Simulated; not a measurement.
**Tc3Ge (Fm-3m): relaxation of cell and ions in Python**

Program: an electronic-structure code through its Python package. Level of theory: DFT PBEsol+D4, plane waves, PAW. These are calculated values, not measurements.

### Step 1. The system

Symmetry: Fm-3m, No. 225, cubic system. The conventional cell has a = 6.114 Å, b = 6.114 Å, c = 6.114 Å, α = 90.00°, β = 90.00°, γ = 90.00°. Around Tc (site symmetry -43m) lie 4 Tc at 2.65 Å and 4 Ge at 2.65 Å. Tc (site symmetry m-3m) is surrounded by 8 Tc at 2.65 Å. Ge (site symmetry m-3m) is surrounded by 8 Tc at 2.65 Å.

The script holds or builds the structure itself.

### Step 2. The code

The input, vcrelax_tc3ge.py:

```python
"""Variable-cell relaxation of Tc3Ge."""

from pathlib import Path
import json

import dft as az
from ase import Atoms
from ase.data import atomic_numbers
from ase.io import write
import matplotlib.pyplot as plt
import numpy as np
import spglib

def edges_and_angles(cell):
    cell = np.asarray(cell)
    a, b, c = np.linalg.norm(cell, axis=1)
    cosines = cell[1] @ cell[2] / (b * c), cell[0] @ cell[2] / (a * c), cell[0] @ cell[1] / (a * b)
    return (a, b, c, *np.degrees(np.arccos(cosines)))

cell = (
    az.Lattice.fcc(6.1139)
    .space_group(225)
    .atom("Tc", (0.25, 0.75, 0.75))
    .atom("Tc", (0.5, 0.0, 0.0))
    .atom("Ge", (0.0, 0.0, 0.0))
    .primitive()
)

# edges free, angles fixed
model = (
    cell.calculation()
    .kpoints(length=27)
    .occupations("fermi_dirac", width=0.02)
    .functional(az.Functional.PBESOL, dispersion="d4")
    .scf(extra_bands=2, lower_state_search="light", self_checks="low")
    .relax(fix_cell=["angles"])
    .density()
    .potential()
    .electron_localization_function()
    .output_files(volumetric_format="npy")
)
done = model.run(events_out="events.ndjson")
with open("events.ndjson") as stream:
    events = [json.loads(line) for line in stream]
steps = [e["data"] for e in events if e["event"] == "relax_step"]
summary = done.report
print("step   energy (eV)     max comp. (eV/A)   P (GPa)  SCF")
for s in steps:
    print(f"{s['step']:4d} {s['lagrangian_ev']:15.5f} {s['allowed_force_max_ev_ang']:12.4f} {s['pressure_gpa']:10.3f} {s['n_scf']:5d}")

first, last = steps[0], steps[-1]
symbols = [site.symbol for site in done.lattice.sites]
print(f"energy gained {first['lagrangian_ev'] - last['lagrangian_ev']:.4f} eV in {len(steps) - 1} steps")
for label, vectors in (("before", first["cell_ang"]), ("after", done.lattice.cell_ang)):
    print(label, "a b c (A) {:.4f} {:.4f} {:.4f}  angles {:.2f} {:.2f} {:.2f}".format(*edges_and_angles(vectors)), f" V = {abs(np.linalg.det(vectors)):.3f} A^3")
print("final stress xx yy zz (GPa, compression positive):", np.round(np.diag(summary["stress_gpa"]), 3) + 0.0)

fig, (top, bottom) = plt.subplots(2, 1, sharex=True, figsize=(4.5, 4))
top.plot([s["lagrangian_ev"] - last["lagrangian_ev"] for s in steps], "o-")
top.set_ylabel("E - E(final) (eV)")
bottom.semilogy([max(s["allowed_force_max_ev_ang"], 1e-6) for s in steps], "s-")
bottom.set(xlabel="step", ylabel="largest force (eV/A)")
fig.tight_layout()
fig.savefig("relax.png", dpi=100)

change = np.array(last["positions_ang"]) @ np.linalg.inv(last["cell_ang"]) - np.array(first["positions_ang"]) @ np.linalg.inv(first["cell_ang"])
moved = np.linalg.norm(change @ np.array(last["cell_ang"]), axis=1)
print("displacement within the cell, strain taken out (A):", " ".join(f"{s}:{d:.3f}" for s, d in zip(symbols, moved)))

relaxed = Atoms(symbols, positions=[site.position_ang for site in done.lattice.sites], cell=done.lattice.cell_ang, pbc=True)
write("relaxed.cif", relaxed, format="cif")

fractions = [site.position_frac for site in done.lattice.sites]
numbers = [atomic_numbers[s] for s in symbols]
for tolerance in (1e-3, 1e-2, 1e-1):
    print(f"space group at {tolerance} A:", spglib.get_spacegroup((done.lattice.cell_ang, fractions, numbers), symprec=tolerance))

for key in ("converged", "n_iterations", "n_electrons", "n_kpoints", "n_pw", "n_symmetry_ops", "free_energy_ev", "fermi_energy_ev"):
    print(f"{key:18s} {summary[key]}")

folder = Path(done.write_results("fields"))
print("densities in e/A^3, potentials in eV, ELF without unit")
for name in sorted(p.name for p in folder.glob("*.npy")):
    field = np.load(folder / name)
    print(f"{name:16s} {str(field.shape):16s} min {field.min():10.4f}  mean {field.mean():10.4f}  max {field.max():10.4f}")

rho = done.density()
total = sum(ch.density_e_per_ang3 for ch in rho.channels[:2]) if len(rho.channels) < 3 else rho.channels[0].density_e_per_ang3
print("grid", rho.dims, "electrons", round(float(total.mean() * rho.cell_volume_ang3), 4))
print(f"density range {total.min():.4f} to {total.max():.4f} e/A^3")
print(np.array2string(total[:: max(rho.dims[0] // 8, 1), :: max(rho.dims[1] // 8, 1), 0], precision=3, suppress_small=True))
```

### Step 3. The input behind the calls

The engine receives this input:

```yaml
crystal:
  lattice:
    bravais: fcc
    a: 6.1139
  space_group: 225
  atoms:
    - { symbol: Tc, position: [0.25, 0.75, 0.75] }
    - { symbol: Tc, position: [0.5, 0.0, 0.0] }
    - { symbol: Ge, position: [0.0, 0.0, 0.0] }
  reduce_to_primitive: true
kpoints:
  mp_grid:
    grid: [8, 8, 8]
hamiltonian:
  xc: pbesol
  dispersion: d4
scf:
  n_extra_bands: 2
  self_checks: low
  lower_state_search: light
  occupations:
    method: fermi_dirac
    width: 0.02
relax:
  cell:
    fix: [angles]
output:
  write_density: true
  write_potential: true
  volumetric_format: npy
  elf: true
```

### Step 4. Running it

Run with:

```bash
> python vcrelax_tc3ge.py
```

**Question.** How long does this script take on 1 thread of Arm Neoverse V2, shared host, and how much memory does it need?

About 20 s, with a peak of 0.53 GiB.
